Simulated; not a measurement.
**Ca3CoP (element-swapped structure): how the settings move a single-point run**

How sensitive is a single-point run of Ca3CoP (element-swapped structure) to its settings? A reference run comes first, then two runs with altered input.

Program: an electronic-structure code. Level of theory: reference: DFT r2SCAN, plane waves, PAW, scalar-relativistic, no spin polarisation. These are calculated values, not measurements.

2 further runs of the same task are left out: 1 for a known fault of the program, 1 set aside as unsound or not needed.

### 1 Starting point

It takes space group Pm-3m (No. 221, cubic). The conventional cell has a = 4.827 Å, b = 4.827 Å, c = 4.827 Å, α = 90.00°, β = 90.00°, γ = 90.00°. Around Ca (site symmetry 4/mmm) lie 2 Co at 2.41 Å and 8 Ca at 3.41 Å and 4 P at 3.41 Å. Co (site symmetry m-3m) is surrounded by 6 Ca at 2.41 Å. Around P (site symmetry m-3m) lie 12 Ca at 3.41 Å.

Coordinates:

```cif
data_structure
_symmetry_space_group_name_H-M 'P 1'
_symmetry_Int_Tables_number 1
_cell_length_a 4.8267
_cell_length_b 4.8267
_cell_length_c 4.8267
_cell_angle_alpha 90.000
_cell_angle_beta 90.000
_cell_angle_gamma 90.000
_cell_volume 112.45
loop_
_atom_site_label
_atom_site_type_symbol
_atom_site_fract_x
_atom_site_fract_y
_atom_site_fract_z
_atom_site_occupancy
Ca1 Ca 0.00000 0.50000 0.50000 1
Ca2 Ca 0.50000 0.00000 0.50000 1
Ca3 Ca 0.50000 0.50000 0.00000 1
Co1 Co 0.50000 0.50000 0.50000 1
P1 P 0.00000 0.00000 0.00000 1
```

### 2 Baseline

input.yaml

```yaml
crystal:
  lattice:
    - [4.82672011, 0.0, 0.0]
    - [0.0, 4.82672011, 0.0]
    - [0.0, 0.0, 4.82672011]
  atoms:
    - { symbol: Ca, position: [0.0, 0.5, 0.5] }
    - { symbol: Ca, position: [0.5, 0.0, 0.5] }
    - { symbol: Ca, position: [0.5, 0.5, 0.0] }
    - { symbol: Co, position: [0.5, 0.5, 0.5] }
    - { symbol: P, position: [0.0, 0.0, 0.0] }
  symmetry: { tolerance: 0.0003 }
kpoints:
  mp_grid: { grid: [4, 4, 4], shift: [0, 0, 0] }
magnetization:
  spin_polarized: false
scf:
  occupations: { method: fermi_dirac }
hamiltonian:
  pseudopotentials: { kind: paw }
  xc: r2scan
basis:
  ecutwfc: 500
output:
  forces: true
  stress: true
  eigenvalues: true
```

Command:

```bash
> dft run input.yaml --threads 1 --pin off --max-ram 2560MiB --backend cpu --events-out ev --progress --plain --runs-dir out
```

The program printed, shortened:

```text
Warning: RAYON_NUM_THREADS=1 ignored (pool sized by the plan → 1); use --threads N
[...]
Pseudopotentials: kind: paw
Pseudopotential: Ca, paw, valence charge 10, recommended cutoff 500 eV (meta_gga), Ca.paw
Pseudopotential: Co, paw, valence charge 17, recommended cutoff 500 eV (meta_gga), Co.paw
Pseudopotential: P, paw, valence charge 5, recommended cutoff 500 eV (meta_gga), P.paw
Functional definition: r2SCAN
[...]
Crystal: 5 atoms, lattice volume = 112.449 Å³
Basis set: ecut = 500 eV, 2897 PW (Γ), exchange–correlation on 144×144×144 points (64 copies of the dense FFT grid, shifted against one another)
Bands: 32, of which v1, the nominal top of the filled ones, is band 26 counted from 1 (25 counted from 0)
Symmetry: 48 space group operations
Space group: Pm-3m (ITA 221), of the structure as read, at distance tolerance 1.4e-3 Å
k-points: 10 of 64
[...]
SCF iter   1: F=—  HF=-11354.814344 eV  |F-HF|=—  |Δ(HF+E_count)|=         —  Δρ=3.31e-2  dr2=1.13e0  dr2_τ=1.56e-1  ethr=1.77e-3  ⟨swp⟩=9.1  Hψ=1668  notcnv=0
[...]
SCF iter  11: F=-11355.044251 eV  HF=-11355.044251 eV  |F-HF|=2.91e-11  |Δ(HF+E_count)|=   7.09e-9  Δρ=2.93e-7  dr2=1.55e-10  dr2_τ=8.52e-12  ethr=1.92e-10  ⟨swp⟩=7.0  Hψ=1345  notcnv=0
[...]
SCF converged after 11 iterations
Free energy (F): -11355.044251 eV
[...]
E sigma→0 (E₀):  -11355.026864 eV
Entropy (-TS):   -0.034773 eV (-6.955 meV/atom)
Fermi energy:    8.622985 eV
[...]
--- Forces (eV/Å), atoms counted from 1 ---
  atom   1  Ca     0.00000000    -0.00000000    -0.00000000
  atom   2  Ca    -0.00000000    -0.00000000     0.00000000
  atom   3  Ca     0.00000000    -0.00000000    -0.00000000
  atom   4  Co     0.00000000    -0.00000000    -0.00000000
  atom   5  P     -0.00000000     0.00000000    -0.00000000
[...]
--- Stress (GPa, compression-positive) ---
        5.952317       0.000000       0.000000
        0.000000       5.952317       0.000000
        0.000000       0.000000       5.952317
  P = ⅓ Tr σ = 5.9523 GPa (59.523 kbar)
--- Band table (eV; the first three rows and the last of 10) ---
[...]
```

It took 7.1 s on 1 thread of Intel Xeon Platinum 8488C (Sapphire Rapids), shared host; peak memory 0.63 GiB.

### 3 Variant: dr2_threshold 1.0e-11, accuracy medium

Edit input.yaml of step 2 so:

```diff
@@ -18,2 +18,3 @@
   occupations: { method: fermi_dirac }
+  convergence: { dr2_threshold: 1.0e-11 }
 hamiltonian:
@@ -27 +28,2 @@
   eigenvalues: true
+accuracy: medium
```

Command:

```bash
> dft run input.yaml --threads 1 --pin off --max-ram 2560MiB --backend cpu --events-out ev --progress --plain --runs-dir out
```

The program printed, shortened:

```text
Warning: RAYON_NUM_THREADS=1 ignored (pool sized by the plan → 1); use --threads N
[...]
[... 5 set-up lines as earlier in the session ...]
[...]
Crystal: 5 atoms, lattice volume = 112.449 Å³
Basis set: ecut = 500 eV, 2897 PW (Γ), exchange–correlation on 144×144×144 points (64 copies of the dense FFT grid, shifted against one another)
Bands: 32, of which v1, the nominal top of the filled ones, is band 26 counted from 1 (25 counted from 0)
[... 2 set-up lines as earlier in the session ...]
k-points: 10 of 64
[...]
SCF iter   1: F=—  HF=-11354.814344 eV  |F-HF|=—  |Δ(HF+E_count)|=         —  Δρ=3.31e-2  dr2=1.13e0  dr2_τ=1.56e-1  ethr=1.77e-3  ⟨swp⟩=9.1  Hψ=1668  notcnv=0
[...]
SCF iter  14: F=-11355.044251 eV  HF=-11355.044251 eV  |F-HF|=3.64e-12  |Δ(HF+E_count)|=  5.46e-12  Δρ=1.72e-8  dr2=2.85e-13  dr2_τ=4.17e-14  ethr=1.00e-12  ⟨swp⟩=7.9  Hψ=1517  notcnv=0
[...]
SCF converged after 14 iterations
Free energy (F): -11355.044251 eV
[...]
E sigma→0 (E₀):  -11355.026864 eV
Entropy (-TS):   -0.034773 eV (-6.955 meV/atom)
Fermi energy:    8.622982 eV
[...]
--- Forces (eV/Å), atoms counted from 1 ---
  atom   1  Ca     0.00000000     0.00000000    -0.00000000
  atom   2  Ca    -0.00000000    -0.00000000    -0.00000000
  atom   3  Ca    -0.00000000    -0.00000000    -0.00000000
  atom   4  Co     0.00000000    -0.00000000     0.00000000
  atom   5  P     -0.00000000    -0.00000000    -0.00000000
[...]
--- Stress (GPa, compression-positive) ---
        5.952305       0.000000      -0.000000
        0.000000       5.952305       0.000000
        0.000000       0.000000       5.952305
  P = ⅓ Tr σ = 5.9523 GPa (59.523 kbar)
--- Band table (eV; the first three rows and the last of 10) ---
[...]
```

Wall time 5.6 s (1 thread of Intel Xeon Platinum 8488C (Sapphire Rapids), shared host); peak memory 0.63 GiB.

Same state: the changed convergence setting leaves the energy within 0.5 meV/atom. Cost: 14 SCF cycles against 11.

### 4 Changed: mp_grid.grid [3, 3, 3], dr2_threshold 1.0e-06, hubbard.sites [{species: Co, l: d, u_eff: 4.0}], hubbard.double_counting fll

Edit input.yaml of step 2 so:

```diff
@@ -13,3 +13,3 @@
 kpoints:
-  mp_grid: { grid: [4, 4, 4], shift: [0, 0, 0] }
+  mp_grid: { grid: [3, 3, 3], shift: [0, 0, 0] }
 magnetization:
@@ -18,2 +18,3 @@
   occupations: { method: fermi_dirac }
+  convergence: { dr2_threshold: 1.0e-06 }
 hamiltonian:
@@ -21,2 +22,3 @@
   xc: r2scan
+  hubbard: { sites: [{ species: Co, l: d, u_eff: 4.0 }], double_counting: fll }
 basis:
```

Command:

```bash
> dft run input.yaml --threads 1 --pin off --max-ram 2560MiB --backend cpu --events-out ev --progress --plain --runs-dir out
```

The program printed, shortened:

```text
Warning: scf.convergence.dr2_threshold = 1e-6 eV is looser than this run's default, which is 1e-7 eV or tighter. The error in the forces grows as the threshold's square root, so leave the key out unless less accurate forces are enough
Warning: output.stress: scf.convergence.dr2_threshold = 1e-6 eV is looser than the 5e-10 eV advised for a printed stress (1e-10 eV for each atom of the cell: 5). What an SCF threshold leaves in a stress goes as its square root, and in the free energy as the threshold itself, and one [...]
Warning: RAYON_NUM_THREADS=1 ignored (pool sized by the plan → 1); use --threads N
Ca: projections on atomic orbitals take those of the free atom [Ne] 3s2 3p6 4s2, of charge +0.00 (hamiltonian.pseudopotentials.projection_atoms); the dataset's partial waves leave at most 2.9e-7 of an orbital's norm unspanned inside its sphere
Co: projections on atomic orbitals take those of the free atom [Ne] 3s2 3p6 3d7 4s2, of charge +0.00 (hamiltonian.pseudopotentials.projection_atoms); the dataset's partial waves leave at most 1.4e-6 of an orbital's norm unspanned inside its sphere
[...]
[... 2 set-up lines as earlier in the session ...]
k-points: 4 of 27
[...]
SCF iter   1: F=—  HF=-11354.559184 eV  |F-HF|=—  |Δ(HF+E_count)|=         —  Δρ=1.03e-1  dr2=2.05e1  dr2_τ=4.10e-1  ethr=3.10e-3  ⟨swp⟩=9.0  Hψ=660  notcnv=0
[...]
SCF iter  11: F=-11353.032874 eV  HF=-11353.032875 eV  |F-HF|=3.68e-7  |Δ(HF+E_count)|=   7.39e-7  Δρ=2.49e-5  dr2=5.53e-7  dr2_τ=1.42e-8  ethr=1.92e-9  ⟨swp⟩=9.8  Hψ=696  notcnv=0
[...]
SCF converged after 11 iterations
Free energy (F): -11353.032874 eV
[...]
E sigma→0 (E₀):  -11353.032326 eV
Entropy (-TS):   -0.001096 eV (-0.219 meV/atom)
Fermi energy:    8.593462 eV
[...]
--- Forces (eV/Å), atoms counted from 1 ---
  atom   1  Ca     0.00000000     0.00000000     0.00000000
  atom   2  Ca     0.00000000    -0.00000000     0.00000000
  atom   3  Ca     0.00000000     0.00000000    -0.00000000
  atom   4  Co     0.00000000    -0.00000000     0.00000000
  atom   5  P     -0.00000000    -0.00000000    -0.00000000
[...]
--- Stress (GPa, compression-positive) ---
        5.249065      -0.000000       0.000000
        0.000000       5.249065       0.000000
       -0.000000       0.000000       5.249065
  P = ⅓ Tr σ = 5.2491 GPa (52.491 kbar)
--- Band table (eV) ---
[...]
Occupation matrices written to <dir>
```

Wall time 4.3 s (1 thread of Intel Xeon Platinum 8488C (Sapphire Rapids), shared host); peak memory 0.6 GiB.

Changing the k-point mesh, convergence setting and Hubbard U moves the energy by +402.3 meV/atom, and the pressure goes from 6.0 to 5.2 GPa and a gap of 1.53 eV opens on the mesh. The U term adds an energy of its own, so the shift says nothing about which run is better. A gap read on a mesh depends on which points the mesh holds, and a coarse mesh shifts the density too. Cost: 4.3 s against 7.1 s.

### 5 Comparison

| run | ending | energy change | pressure (GPa) | gap (eV) | force (eV/Å) | cycles | time |
| --- | --- | --- | --- | --- | --- | --- | --- |
| reference | converged | 0 | 6.0 | 0.00 | 0.00 | 11 | 7.1 s |
| 1: dr2_threshold 1.0e-11, accuracy medium | converged | 0.0 meV/atom | 6.0 | 0.00 | 0.00 | 14 | 5.6 s |
| 2: mp_grid.grid [3, 3, 3], dr2_threshold 1.0e-06, hubbard.sites [{species: Co, l: d, u_eff: 4.0}], hubbard.double_counting fll | converged | +402.3 meV/atom (U changed: no physical gain or loss) | 5.2 | 1.53 | 0.00 | 11 | 4.3 s |

Residual by cycle in the longest SCF loop of each run; runs are numbered as in the table. The quantity is the density residual dr2, in eV.

| cycle | reference | run 1 | run 2 |
| --- | --- | --- | --- |
| 1 | 1.13 | 1.13 | 20.5 |
| 2 | 5.19 | 5.19 | 8.93 |
| 3 | 0.232 | 0.232 | 6.65 |
| 5 | 0.0105 | 0.0105 | 0.448 |
| 6 | 0.00124 | 0.00124 | 0.0338 |
| 7 | 0.00131 | 0.00131 | 0.0169 |
| 8 | 2.6e-6 | 2.6e-6 | 3.1e-4 |
| 9 | 8.0e-7 | 8.0e-7 | 2.0e-5 |
| 10 | 1.9e-7 | 1.9e-7 | 2.8e-6 |
| 12 | - | 1.9e-10 | - |
| 13 | - | 3.0e-11 | - |
| 14 | - | 2.8e-13 | - |

«dr2_threshold 1.0e-11, accuracy medium» leaves the energy as it was. A changed U is a change of model: its shifts are not errors of convergence. The reference leaves spin out although Co can carry a moment, so its state need not be the lowest.

Caveats on the reference run: its mesh is coarse for a cell with so small a gap or none; the structure is made up and not relaxed.
